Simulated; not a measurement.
# Zn2CdSeS2: what a guessed cell relaxes into, part 3 of 3

The task: take a trial cell of Zn2CdSeS2 to zero force and stress.

DFT PBE, scalar-relativistic, plane waves, PAW. Earlier steps stand in the parts before.

### Step 5. Full relaxation

The end of the coarse run is made exact in the group found at a tolerance of 0.06 Å and reduced to its primitive cell.

Input file input.yaml:

```yaml
crystal:
  lattice:
    - [4.9408338041, 0.0, 0.0]
    - [0.0, 4.9408338041, 0.0]
    - [0.0, 0.0, 5.3990104308]
  atoms:
    - { symbol: Zn, position: [0.0, 0.5, 0.0] }
    - { symbol: Zn, position: [0.5, 0.0, 0.0] }
    - { symbol: Cd, position: [0.5, 0.5, 0.5] }
    - { symbol: Se, position: [0.5, 0.5, 0.0] }
    - { symbol: S, position: [0.0, 0.0, 0.244450637] }
    - { symbol: S, position: [0.0, 0.0, 0.755549363] }
basis:
  ecutwfc: 420
kpoints:
  mp_grid: { grid: [8, 8, 8] }
hamiltonian:
  xc: pbe
scf:
  occupations: { method: gaussian, width: 0.1 }
output:
  forces: true
  stress: true
  eigenvalues: true
relax:
  adjacent_minimum: "off"
  f_tol: 0.01
  max_steps: 80
  cell: { stress_tol: 0.05 }
```

Started as:

```console
$ dft run input.yaml --threads 1 --pin off --max-ram 2560MiB --backend cpu --events-out ev --progress --plain --runs-dir out
```

Log:

```text
Warning: RAYON_NUM_THREADS=1 ignored (pool sized by the plan → 1); use --threads N
Engine: dft, aarch64-unknown-linux-gnu
Pseudopotentials: kind: paw
Pseudopotential: Zn, paw, valence charge 12, recommended cutoff 420 eV (normal), Zn.paw
Pseudopotential: Cd, paw, valence charge 20, recommended cutoff 420 eV (normal), Cd.paw
Pseudopotential: Se, paw, valence charge 16, recommended cutoff 420 eV (normal), Se.paw
Pseudopotential: S, paw, valence charge 6, recommended cutoff 420 eV (normal), S.paw
Functional definition: PBE
  parameter kappa = 0.804
  parameter beta = 0.06672455060314922
  exchange = pbe_x(kappa = kappa, mu = beta*pi^2/3)
  correlation = pbe_c(beta = beta)
Crystal: 6 atoms, lattice volume = 131.800 Å³
Basis set: ecut = 420 eV, 2567 PW (Γ), exchange–correlation on 72×72×80 points (8 copies of the dense FFT grid, shifted against one another)
Bands: 44, of which v1, the nominal top of the filled ones, is band 36 counted from 1 (35 counted from 0)
Symmetry: 16 space group operations
Space group: P4/mmm (ITA 123), of the structure as read, at distance tolerance 5.1e-5 Å
k-points: 75 of 512
Non-local potential: Zn, projectors of the file, l = 0: 2, l = 1: 2, l = 2: 3, l = 3: 1
Non-local potential: Cd, projectors of the file, l = 0: 3, l = 1: 2, l = 2: 2, l = 3: 1
Non-local potential: Se, projectors of the file, l = 0: 2, l = 1: 2, l = 2: 3, l = 3: 1
Non-local potential: S, projectors of the file, l = 0: 2, l = 1: 2, l = 2: 2
PAW form: soft (Blöchl's): semilocal exchange-correlation on the pseudo side does not see the compensation charge
PAW one-centre angular grid: Zn, 590 points (default); XC on 64 Gauss nodes
PAW one-centre angular grid: Cd, 590 points (default); XC on 64 Gauss nodes
PAW one-centre angular grid: Se, 590 points (default); XC on 64 Gauss nodes
PAW one-centre angular grid: S, 110 points (default); XC on 64 Gauss nodes
Initial density: superposition of atomic densities (neutral atoms: chi_scale 0, normalization atom), corrected by the library's trained network
Initial wavefunctions: pseudopotential atomic-orbital guess
Functional: x = pbe(κ = 0.804, μ = 0.2195149727645171), c = pbe(β = 0.06672455060314922)
SCF iter   1: F=—  HF=-22165.671883 eV  |F-HF|=—  |Δ(HF+E_count)|=         —  Δρ=3.64e-3  dr2=6.74e-2  ethr=1.77e-3  ⟨swp⟩=6.9  Hψ=12665  notcnv=0  defer=11
preconditioner: auto → LDOS  [metal: Δε(μ)=0.034 eV  Ē_g=10.244 eV  σ=0.100 eV  W_gap=0.19  n_scr=28 (ndim 8)  ℏωp=23.8 eV  f_vac=0.043  D(μ)=1.86/eV (n_scr^D=6)  β→1.0]
SCF iter   2: F=—  HF=-22165.665078 eV  |F-HF|=—  |Δ(HF+E_count)|=   6.80e-3  Δρ=3.50e-3  dr2=4.61e-2  ethr=9.37e-5  ⟨swp⟩=2.0  Hψ=5794  notcnv=0  defer=186
SCF iter   3: F=—  HF=-22165.658828 eV  |F-HF|=—  |Δ(HF+E_count)|=   6.25e-3  Δρ=7.52e-4  dr2=2.02e-3  ethr=6.41e-5  ⟨swp⟩=2.0  Hψ=4660  notcnv=0  defer=186
SCF iter   4: F=—  HF=-22165.658369 eV  |F-HF|=—  |Δ(HF+E_count)|=   4.59e-4  Δρ=3.72e-4  dr2=1.62e-4  ethr=2.80e-6  ⟨swp⟩=2.0  Hψ=5187  notcnv=0  defer=140
SCF iter   5: F=—  HF=-22165.658343 eV  |F-HF|=—  |Δ(HF+E_count)|=   2.57e-5  Δρ=1.63e-4  dr2=4.48e-5  ethr=2.24e-7  ⟨swp⟩=2.0  Hψ=4576  notcnv=0  defer=140
SCF iter   6: F=—  HF=-22165.658511 eV  |F-HF|=—  |Δ(HF+E_count)|=   1.68e-4  Δρ=5.32e-5  dr2=7.68e-6  ethr=6.22e-8  ⟨swp⟩=2.0  Hψ=3938  notcnv=0  defer=133
SCF iter   7: F=—  HF=-22165.658511 eV  |F-HF|=—  |Δ(HF+E_count)|=   6.76e-7  Δρ=1.63e-5  dr2=3.78e-7  ethr=1.07e-8  ⟨swp⟩=2.1  Hψ=4038  notcnv=0  defer=133
SCF iter   8: F=-22165.658511 eV  HF=-22165.658511 eV  |F-HF|=1.08e-8  |Δ(HF+E_count)|=   9.03e-8  Δρ=4.07e-6  dr2=2.89e-8  ethr=1.39e-10  ⟨swp⟩=8.7  Hψ=14275  notcnv=0
SCF 1 converged in 8 iterations: F = -22165.658511 eV  dr2 = 2.89e-8
relax step   1: F+E_penalty+E_count = -22165.65851065 eV  Δ(F+E_penalty+E_count) = +0.000e0 eV  max|allowed force component| = 2.019e-1 eV/Å  Δτ_max = 0.0000 Å  P = -0.104 GPa  Ω = 131.800 Å³  (8 SCF iters, dr2 threshold 1.00e-7 eV, accepted)
Crystal: 6 atoms, lattice volume = 131.357 Å³
Basis set: ecut = 420 eV, 2559 PW (Γ), exchange–correlation on 72×72×80 points (8 copies of the dense FFT grid, shifted against one another)
Initial density: handed on by an earlier stage of this run
Initial wavefunctions: those handed on with the density
iter 1 solved again at ethr=8.67e-6 eV; its pass at ethr=3.10e-3 eV (dr2=6.25e-3 eV) is discarded
SCF iter   1: F=—  HF=-22165.691090 eV  |F-HF|=—  |Δ(HF+E_count)|=         —  Δρ=1.47e-3  dr2=6.09e-3  ethr=8.67e-6  ⟨swp⟩=1.4  Hψ=14788  notcnv=0
preconditioner: auto → LDOS  [metal: Δε(μ)=0.025 eV  Ē_g=10.247 eV  σ=0.100 eV  W_gap=0.14  n_scr=28 (ndim 8)  ℏωp=23.8 eV  f_vac=0.041  D(μ)=1.69/eV (n_scr^D=6)  β→1.0]
SCF iter   2: F=—  HF=-22165.690170 eV  |F-HF|=—  |Δ(HF+E_count)|=   9.20e-4  Δρ=1.20e-3  dr2=3.15e-3  ethr=8.45e-6  ⟨swp⟩=2.0  Hψ=5262  notcnv=0
SCF iter   3: F=—  HF=-22165.689540 eV  |F-HF|=—  |Δ(HF+E_count)|=   6.30e-4  Δρ=3.81e-4  dr2=2.19e-4  ethr=4.38e-6  ⟨swp⟩=2.0  Hψ=4872  notcnv=0
SCF iter   4: F=—  HF=-22165.689678 eV  |F-HF|=—  |Δ(HF+E_count)|=   1.39e-4  Δρ=1.87e-4  dr2=2.42e-5  ethr=3.04e-7  ⟨swp⟩=2.0  Hψ=4801  notcnv=0
SCF iter   5: F=—  HF=-22165.689670 eV  |F-HF|=—  |Δ(HF+E_count)|=   8.51e-6  Δρ=4.12e-5  dr2=1.35e-6  ethr=3.37e-8  ⟨swp⟩=2.1  Hψ=4841  notcnv=0
SCF iter   6: F=-22165.689670 eV  HF=-22165.689670 eV  |F-HF|=1.35e-7  |Δ(HF+E_count)|=   1.70e-8  Δρ=9.87e-6  dr2=1.67e-7  ethr=8.33e-10  ⟨swp⟩=5.6  Hψ=14015  notcnv=0
SCF 2 converged in 6 iterations: F = -22165.689670 eV  dr2 = 1.67e-7
relax step   2: F+E_penalty+E_count = -22165.68966980 eV  Δ(F+E_penalty+E_count) = -3.116e-2 eV  max|allowed force component| = 1.292e-1 eV/Å  Δτ_max = 0.0158 Å  P = -0.054 GPa  Ω = 131.357 Å³  energy of the carried Pulay correction = +1.337e-4 eV  (6 SCF iters, dr2 threshold 6.00e-7 eV, accepted)
Crystal: 6 atoms, lattice volume = 130.485 Å³
Basis set: ecut = 420 eV, 2575 PW (Γ), exchange–correlation on 72×72×80 points (8 copies of the dense FFT grid, shifted against one another)
iter 1 solved again at ethr=5.45e-6 eV; its pass at ethr=3.10e-3 eV (dr2=3.93e-3 eV) is discarded
SCF iter   1: F=—  HF=-22165.696095 eV  |F-HF|=—  |Δ(HF+E_count)|=         —  Δρ=1.37e-3  dr2=3.88e-3  ethr=5.45e-6  ⟨swp⟩=2.1  Hψ=17494  notcnv=0
preconditioner: auto → LDOS  [metal: Δε(μ)=0.008 eV  Ē_g=10.272 eV  σ=0.100 eV  W_gap=0.05  n_scr=28 (ndim 8)  ℏωp=23.9 eV  f_vac=0.040  D(μ)=1.86/eV (n_scr^D=6)  β→1.0]
SCF iter   2: F=—  HF=-22165.695464 eV  |F-HF|=—  |Δ(HF+E_count)|=   6.31e-4  Δρ=8.81e-4  dr2=1.41e-3  ethr=5.39e-6  ⟨swp⟩=2.0  Hψ=5259  notcnv=0
SCF iter   3: F=—  HF=-22165.695165 eV  |F-HF|=—  |Δ(HF+E_count)|=   2.99e-4  Δρ=3.95e-4  dr2=2.65e-4  ethr=1.96e-6  ⟨swp⟩=2.0  Hψ=5228  notcnv=0
SCF iter   4: F=—  HF=-22165.695288 eV  |F-HF|=—  |Δ(HF+E_count)|=   1.23e-4  Δρ=1.65e-4  dr2=4.46e-5  ethr=3.68e-7  ⟨swp⟩=2.0  Hψ=5076  notcnv=0
SCF iter   5: F=—  HF=-22165.695274 eV  |F-HF|=—  |Δ(HF+E_count)|=   1.37e-5  Δρ=4.97e-5  dr2=5.26e-6  ethr=6.19e-8  ⟨swp⟩=2.0  Hψ=5094  notcnv=0
SCF iter   6: F=—  HF=-22165.695273 eV  |F-HF|=—  |Δ(HF+E_count)|=   3.54e-7  Δρ=1.91e-5  dr2=7.47e-7  ethr=7.30e-9  ⟨swp⟩=2.0  Hψ=5449  notcnv=0
SCF iter   7: F=-22165.695273 eV  HF=-22165.695273 eV  |F-HF|=1.43e-8  |Δ(HF+E_count)|=   3.60e-8  Δρ=5.27e-6  dr2=3.02e-8  ethr=8.33e-10  ⟨swp⟩=5.3  Hψ=13629  notcnv=0
SCF 3 converged in 7 iterations: F = -22165.695273 eV  dr2 = 3.02e-8
relax step   3: F+E_penalty+E_count = -22165.69527338 eV  Δ(F+E_penalty+E_count) = -5.604e-3 eV  max|allowed force component| = 7.830e-2 eV/Å  Δτ_max = 0.0300 Å  P = +0.169 GPa  Ω = 130.485 Å³  energy of the carried Pulay correction = +3.983e-4 eV  (7 SCF iters, dr2 threshold 6.00e-7 eV, accepted)
Crystal: 6 atoms, lattice volume = 131.123 Å³
iter 1 solved again at ethr=1.11e-6 eV; its pass at ethr=3.10e-3 eV (dr2=7.96e-4 eV) is discarded
SCF iter   1: F=—  HF=-22165.698257 eV  |F-HF|=—  |Δ(HF+E_count)|=         —  Δρ=5.78e-4  dr2=7.48e-4  ethr=1.11e-6  ⟨swp⟩=3.0  Hψ=15966  notcnv=0
preconditioner: auto → LDOS  [metal: Δε(μ)=0.014 eV  Ē_g=10.256 eV  σ=0.100 eV  W_gap=0.08  n_scr=28 (ndim 8)  ℏωp=23.8 eV  f_vac=0.040  D(μ)=1.67/eV (n_scr^D=6)  β→1.0]
SCF iter   2: F=—  HF=-22165.698149 eV  |F-HF|=—  |Δ(HF+E_count)|=   1.08e-4  Δρ=3.92e-4  dr2=3.48e-4  ethr=1.04e-6  ⟨swp⟩=2.0  Hψ=5264  notcnv=0
SCF iter   3: F=—  HF=-22165.698307 eV  |F-HF|=—  |Δ(HF+E_count)|=   1.58e-4  Δρ=1.26e-4  dr2=3.30e-5  ethr=4.83e-7  ⟨swp⟩=2.0  Hψ=5221  notcnv=0
SCF iter   4: F=—  HF=-22165.698298 eV  |F-HF|=—  |Δ(HF+E_count)|=   9.36e-6  Δρ=5.79e-5  dr2=4.49e-6  ethr=4.58e-8  ⟨swp⟩=2.0  Hψ=5110  notcnv=0
SCF iter   5: F=—  HF=-22165.698297 eV  |F-HF|=—  |Δ(HF+E_count)|=   1.33e-6  Δρ=2.04e-5  dr2=6.41e-7  ethr=6.23e-9  ⟨swp⟩=2.0  Hψ=4823  notcnv=0
SCF iter   6: F=-22165.698297 eV  HF=-22165.698297 eV  |F-HF|=3.48e-8  |Δ(HF+E_count)|=   6.19e-8  Δρ=7.51e-6  dr2=8.95e-8  ethr=7.85e-10  ⟨swp⟩=5.2  Hψ=12935  notcnv=0
SCF 4 converged in 6 iterations: F = -22165.698297 eV  dr2 = 8.95e-8
relax step   4: F+E_penalty+E_count = -22165.69829661 eV  Δ(F+E_penalty+E_count) = -3.023e-3 eV  max|allowed force component| = 5.768e-3 eV/Å  Δτ_max = 0.0119 Å  P = -0.054 GPa  Ω = 131.123 Å³  energy of the carried Pulay correction = +2.047e-4 eV  (6 SCF iters, dr2 threshold 5.65e-7 eV, accepted)
Crystal: 6 atoms, lattice volume = 130.959 Å³
iter 1 solved again at ethr=4.79e-9 eV; its pass at ethr=3.10e-3 eV (dr2=3.45e-6 eV) is discarded
SCF iter   1: F=—  HF=-22165.698121 eV  |F-HF|=—  |Δ(HF+E_count)|=         —  Δρ=4.13e-5  dr2=1.97e-6  ethr=4.79e-9  ⟨swp⟩=3.1  Hψ=16522  notcnv=0
preconditioner: auto → LDOS  [metal: Δε(μ)=0.027 eV  Ē_g=10.263 eV  σ=0.100 eV  W_gap=0.15  n_scr=28 (ndim 8)  ℏωp=23.8 eV  f_vac=0.040  D(μ)=1.72/eV (n_scr^D=6)  β→1.0]
SCF iter   2: F=—  HF=-22165.698369 eV  |F-HF|=—  |Δ(HF+E_count)|=   2.48e-4  Δρ=2.16e-5  dr2=4.70e-7  ethr=2.73e-9  ⟨swp⟩=2.0  Hψ=5936  notcnv=0
SCF iter   3: F=—  HF=-22165.698369 eV  |F-HF|=—  |Δ(HF+E_count)|=   8.22e-8  Δρ=1.23e-5  dr2=1.96e-7  ethr=6.53e-10  ⟨swp⟩=2.0  Hψ=6012  notcnv=0
SCF iter   4: F=—  HF=-22165.698369 eV  |F-HF|=—  |Δ(HF+E_count)|=   5.38e-8  Δρ=5.07e-6  dr2=3.50e-8  ethr=2.72e-10  ⟨swp⟩=2.0  Hψ=4449  notcnv=0
SCF iter   5: F=-22165.698369 eV  HF=-22165.698369 eV  |F-HF|=4.23e-9  |Δ(HF+E_count)|=   1.00e-8  Δρ=1.64e-6  dr2=3.19e-9  ethr=1.36e-11  ⟨swp⟩=4.2  Hψ=11754  notcnv=0
SCF 5 converged in 5 iterations: F = -22165.698369 eV  dr2 = 3.19e-9
relax step   5: F+E_penalty+E_count = -22165.69836905 eV  Δ(F+E_penalty+E_count) = -7.244e-5 eV  max|allowed force component| = 1.998e-3 eV/Å  Δτ_max = 0.0009 Å  P = +0.020 GPa  Ω = 130.959 Å³  energy of the carried Pulay correction = +2.543e-4 eV  (5 SCF iters, dr2 threshold 9.78e-9 eV, accepted)
Initial wavefunctions: pseudopotential atomic-orbital guess (no wavefunctions were taken with the density)
iter 1 solved again at ethr=1.78e-7 eV; its pass at ethr=3.10e-3 eV (dr2=1.28e-4 eV) is discarded
SCF iter   1: F=—  HF=-22165.696391 eV  |F-HF|=—  |Δ(HF+E_count)|=         —  Δρ=2.40e-4  dr2=2.05e-6  ethr=1.78e-7  ⟨swp⟩=3.1  Hψ=21368  notcnv=0
SCF iter   2: F=—  HF=-22165.698077 eV  |F-HF|=—  |Δ(HF+E_count)|=   1.69e-3  Δρ=2.08e-5  dr2=5.98e-7  ethr=2.85e-9  ⟨swp⟩=2.1  Hψ=5515  notcnv=0
SCF iter   3: F=—  HF=-22165.698077 eV  |F-HF|=—  |Δ(HF+E_count)|=   2.80e-7  Δρ=2.25e-5  dr2=3.71e-7  ethr=8.31e-10  ⟨swp⟩=2.0  Hψ=5530  notcnv=0
SCF iter   4: F=—  HF=-22165.698077 eV  |F-HF|=—  |Δ(HF+E_count)|=   1.30e-7  Δρ=6.54e-6  dr2=4.80e-8  ethr=5.15e-10  ⟨swp⟩=2.0  Hψ=4515  notcnv=0
SCF iter   5: F=—  HF=-22165.698077 eV  |F-HF|=—  |Δ(HF+E_count)|=   1.37e-8  Δρ=1.80e-6  dr2=2.88e-9  ethr=6.67e-11  ⟨swp⟩=2.0  Hψ=5158  notcnv=0
SCF iter   6: F=—  HF=-22165.698077 eV  |F-HF|=—  |Δ(HF+E_count)|=  4.15e-10  Δρ=6.58e-7  dr2=5.66e-10  ethr=3.99e-12  ⟨swp⟩=2.0  Hψ=5113  notcnv=0
SCF iter   7: F=-22165.698077 eV  HF=-22165.698077 eV  |F-HF|=2.91e-11  |Δ(HF+E_count)|=  3.64e-11  Δρ=1.02e-7  dr2=1.26e-11  ethr=1.00e-12  ⟨swp⟩=3.4  Hψ=14358  notcnv=0
SCF 6 converged in 7 iterations: F = -22165.698077 eV  dr2 = 1.26e-11
relax step   6: F+E_penalty+E_count = -22165.69807711 eV  Δ(F+E_penalty+E_count) = +2.919e-4 eV  max|allowed force component| = 2.078e-3 eV/Å  Δτ_max = 0.0000 Å  P = +0.020 GPa  Ω = 130.959 Å³  stress off target by 2.02e-2 GPa  SCF on the basis re-selected at this cell (its energy is not comparable with the rows above)  (7 SCF iters)
basis re-selected at this cell: Δ(F+E_penalty+E_count) = +2.919e-4 eV, ΔP = -0.000 GPa vs the last step (what re-selecting the basis moved, of the pressure what is left beyond the Pulay correction that the steps carried, after the strain that the cell walked since its last selection, with what the two solves' SCF thresholds leave and, on support functions, any second-order correction that the steps lacked; it is no measure of the basis error at this ecutwfc). This SCF's stress stands 2.02e-2 GPa from its target on what of the cell is left free (relax.cell.stress_tol is 5.00e-2 GPa) and its largest allowed force component is 2.08e-3 eV/Å (relax.f_tol is 1.00e-2 eV/Å): within both
SCF converged after 7 iterations
Free energy (F): -22165.698077 eV
Harris-Foulkes:  -22165.698077 eV  (|F-HF|=2.91e-11)
Internal energy: -22165.689500 eV  (E = F + TS)
E sigma→0 (E₀):  -22165.693789 eV
Entropy (-TS):   -0.008577 eV (-1.429 meV/atom)
Fermi energy:    7.908343 eV
--- Per-component energies (eV) ---
  E_band       = -865.031182
  E_kinetic    = 1094.033580
  E_local      = -10837.311926  (includes V_loc(G=0)·N_el)
  E_nonlocal   = 727.011821
  E_hartree    = 4938.448584
  E_xc         = -745.643487
  E_vxc        = -593.385829  (∫ρ·V_xc dr)
  E_paw        = -10854.761866  (= ΣΔE_a)
  E_vpaw       = -1132.274709  (= ΣTr[D̂ρ^β])
  E_aug_tail   = -0.001285  (compensation charges beyond the density's cutoff)
  E_ewald      = -6487.464921
  E_smearing   = -0.008577  (= −TS)
  E_closure    = 0.000000  (closes the sum)
  Σ components = -22165.698077   (vs F -22165.698077, Δ=0.00e0)
--- Forces (eV/Å), atoms counted from 1 ---
  atom   1  Zn    -0.00000000    -0.00000000     0.00000000
  atom   2  Zn     0.00000000    -0.00000000     0.00000000
  atom   3  Cd     0.00000000     0.00000000     0.00000000
  atom   4  Se    -0.00000000     0.00000000     0.00000000
  atom   5  S     -0.00000000    -0.00000000     0.00207847
  atom   6  S      0.00000000     0.00000000    -0.00207847
  max |Σ_I F_I| component: 2.11e-29 eV/Å
--- Stress (GPa, compression-positive) ---
        0.019610      -0.000000       0.000000
       -0.000000       0.019610       0.000000
        0.000000       0.000000       0.020242
  P = ⅓ Tr σ = 0.0198 GPa (0.198 kbar)
--- Band table (eV; the first three rows and the last of 75) ---
  k-point 0: bands = ["-94.7093", "-55.7757", "-55.7757", "-55.7711", "-40.6455", "-40.6304", "-40.6304", "-40.6116", "-40.6018", "-6.9019", "-5.0217", "-2.9566", "-0.6362", "-0.6362", "-0.5810", "-0.5496", "-0.5353", "0.6116", "0.6553", "0.6969", "0.7179", "0.7179", "0.8360", "0.8360", "0.9367", "0.9790", "1.1250", "2.6570", "2.6570", "3.1393", "3.6422", "5.5931", "5.5931", "6.1594", "6.3255", "7.0785", "7.0785", "8.8307", "10.3877", "11.9475", "12.0825", "12.0825", "13.1213", "13.9367"]
  k-point 1: bands = ["-94.7093", "-55.7757", "-55.7757", "-55.7711", "-40.6454", "-40.6304", "-40.6304", "-40.6116", "-40.6018", "-6.8814", "-4.9728", "-3.0968", "-0.6419", "-0.6419", "-0.6198", "-0.5799", "-0.5349", "0.6113", "0.6915", "0.6971", "0.7117", "0.7117", "0.8351", "0.8351", "0.9364", "0.9790", "1.1430", "2.6983", "2.6983", "3.3183", "3.5207", "5.6221", "5.6221", "6.3400", "6.5344", "6.9527", "6.9527", "8.8206", "9.9870", "11.7376", "12.2157", "12.2157", "13.0531", "13.9692"]
  k-point 2: bands = ["-94.7093", "-55.7757", "-55.7757", "-55.7711", "-40.6454", "-40.6304", "-40.6304", "-40.6116", "-40.6018", "-6.8304", "-4.8285", "-3.4399", "-0.7890", "-0.6555", "-0.6555", "-0.5775", "-0.5341", "0.6105", "0.6973", "0.6976", "0.6976", "0.7528", "0.8328", "0.8328", "0.9357", "0.9790", "1.1809", "2.8011", "2.8011", "3.2207", "3.9721", "5.7052", "5.7052", "6.3761", "6.6520", "6.6520", "7.2929", "8.7073", "9.2423", "11.3327", "12.4236", "12.4236", "12.8991", "14.0553"]
  k-point 74: bands = ["-94.7093", "-55.7757", "-55.7757", "-55.7711", "-40.6452", "-40.6304", "-40.6304", "-40.6113", "-40.6017", "-6.2298", "-4.3720", "-4.0803", "-1.0642", "-0.8408", "-0.8408", "-0.5339", "-0.5143", "-0.0227", "-0.0227", "0.5419", "0.6754", "0.6754", "0.8192", "0.9073", "0.9174", "0.9174", "0.9379", "2.1197", "2.1197", "3.6044", "4.6889", "4.6889", "5.9723", "6.5820", "7.3081", "7.3081", "10.2505", "11.4241", "11.4241", "12.0811", "12.3713", "13.2186", "13.3086", "13.3086"]
--- Relaxed structure (5 steps of the walk, 5 accepted, 1 SCFs on fresh bases) ---
  F+E_penalty+E_count = -22165.69807711 eV   max|allowed force component| = 2.078e-3 eV/Å   (the final SCF, on the basis selected at the relaxed cell)
  cell:  # Å, volume = 130.9590 Å³
    - [4.8742479112049155, -5.843223978343326e-34, 2.4588289225695653e-32]
    - [-2.1035606322035974e-34, 4.8742479112049155, 7.549445380019578e-33]
    - [2.7890039580785154e-32, 8.249525478808357e-33, 5.512139507295734]
  atoms:
    - { symbol: Zn, position: [-2.183244507954433e-34, 0.5, -5.3550661373074524e-20] }
    - { symbol: Zn, position: [0.5, 3.8205842772409075e-35, -5.3550661373074505e-20] }
    - { symbol: Cd, position: [0.5, 0.5, 0.5000000000000001] }
    - { symbol: Se, position: [0.5, 0.5, -5.3550661373074493e-20] }
    - { symbol: S, position: [-1.2345031626520594e-33, -3.617564189443318e-35, 0.25055074703297225] }
    - { symbol: S, position: [3.107576580569163e-36, -3.617564189443352e-35, 0.7494492529670278] }
```

It took 2.4 min on 1 thread of Arm Neoverse V2, shared host; peak memory 0.63 GiB.

Step by step:

```csv
step,energy from step 1 (eV/cell),largest force component (eV/Å),pressure (GPa),volume (Å³)
1,0.0000,0.2019,-0.10,131.80
2,-0.0312,0.1292,-0.05,131.36
3,-0.0368,0.0783,0.17,130.49
4,-0.0398,0.0058,-0.05,131.12
5,-0.0399,0.0020,0.02,130.96
6,-0.0396,0.0021,0.02,130.96
```

Step 1 is the start. Step 6 repeats the geometry before it on a plane-wave basis chosen anew for that cell, so its energy need not be comparable with the rows above.

|  | before | after | change |
| --- | --- | --- | --- |
| a (Å) | 4.941 | 4.874 | -1.3 % |
| b (Å) | 4.941 | 4.874 | -1.3 % |
| c (Å) | 5.399 | 5.512 | +2.1 % |
| volume (Å³/atom) | 21.97 | 21.83 | -0.6 % |
| shortest distance (Å) | 2.470 | 2.437 | -1.3 % |
| space group (0.01 Å) | P4/mmm | P4/mmm | same |

Forces and stress were held to the start's 16 operations: a distortion of lower symmetry was not tested.

### Step 6. Results

The summary covers parts 1 to 3. Changes of volume or cell count from the first structure of part 1.

```
                              quantity                                                                      value
symmetry at the end (tolerance 0.05 Å)                                               space group P4/mmm (No. 123)
                     conventional cell  a = 4.874 Å, b = 4.874 Å, c = 5.512 Å, α = 90.00°, β = 90.00°, γ = 90.00°
                                volume                                                              21.83 Å³/atom
              energy over the elements                                                               0.00 eV/atom
                       gap on the mesh                                                               none (metal)
```

In words: The space group P4/mmm (No. 123) is kept, and the volume per atom grows by 2.2 % from the first guess. The formation energy of this structure is too near zero to say whether it is bound against the elements. No finished test with a distortion of lower symmetry is shown, so the end may be a saddle point. The final runs have no spin polarisation, so no magnetic state was tried and one may lie lower.
